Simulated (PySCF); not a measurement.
# C3LaN3S3 (La(NCS)3): the cost of one run

The runs use PySCF 2.14.0; PBE, La lcecp-1-SVP with ECP46, N def2-SVP, C def2-SVP, S def2-SVP; scalar-relativistic core potentials, no spin–orbit coupling.

5 further runs of the same task are left out: 2 for a known fault of the program, 3 that didn't finish.

## 1. The system as given

10 atoms, charge 0, spin multiplicity 1.

Bond lengths: La1–N2 2.437 Å, La1–N5 2.437 Å, La1–N8 2.437 Å, N2–C3 1.190 Å, C3–S4 1.610 Å, N5–C6 1.190 Å, C6–S7 1.610 Å, N8–C9 1.190 Å, C9–S10 1.610 Å. Angles: N2–La1–N5 120.0°, N2–La1–N8 120.0°, N5–La1–N8 120.0°, La1–N2–C3 180.0°, N2–C3–S4 180.0°, La1–N5–C6 180.0°, N5–C6–S7 180.0°, La1–N8–C9 180.0°, N8–C9–S10 180.0°.

Geometry (Å):

| atom | x (Å) | y (Å) | z (Å) |
| --- | --- | --- | --- |
| La1 | 0.0000 | 0.0000 | 0.0000 |
| N2 | 2.4366 | 0.0000 | 0.0000 |
| C3 | 3.6266 | 0.0000 | 0.0000 |
| S4 | 5.2366 | 0.0000 | 0.0000 |
| N5 | -1.2183 | 2.1102 | 0.0000 |
| C6 | -1.8133 | 3.1407 | 0.0000 |
| S7 | -2.6183 | 4.5350 | 0.0000 |
| N8 | -1.2183 | -2.1102 | 0.0000 |
| C9 | -1.8133 | -3.1407 | 0.0000 |
| S10 | -2.6183 | -4.5350 | 0.0000 |

Formal oxidation states: La +3. The 4f shell is empty and lies in the core potential.

## 2. SCF at the start, singlet

Contents of run.py (the lines that set the calculation):

```python
mol = gto.M(atom='''
La     0.00000     0.00000     0.00000
N      2.43660     0.00000     0.00000
C      3.62660     0.00000     0.00000
S      5.23660     0.00000     0.00000
N     -1.21830     2.11020     0.00000
C     -1.81330     3.14070     0.00000
S     -2.61830     4.53500     0.00000
N     -1.21830    -2.11020     0.00000
C     -1.81330    -3.14070     0.00000
S     -2.61830    -4.53500     0.00000''',
    basis={'La': 'lcecp-1-SVP', 'N': 'def2-SVP', 'C': 'def2-SVP', 'S': 'def2-SVP'},
    ecp={'La': 'lcecp-1-SVP'},
    charge=0, spin=0)
mf = dft.RKS(mol, xc='PBE')
mf.grids.atom_grid = (50, 194)  # f atoms: unpruned, at least (60, 302)
mf = mf.density_fit()  # fitting sets: La AutoAux, N def2-universal-JKFIT, C def2-universal-JKFIT, S def2-universal-JKFIT
mf.conv_tol = 1e-08; mf.max_cycle = 55
mf.kernel(dm0)  # dm0: free metal ions and neutral atoms
```

Launch:

```bash
$ OMP_NUM_THREADS=4 python run.py
```

**Question.** How long does this run take on 4 threads of Arm Neoverse V2, shared host, and how much memory does it need?

About 5.5 s, with a peak of 0.85 GiB.
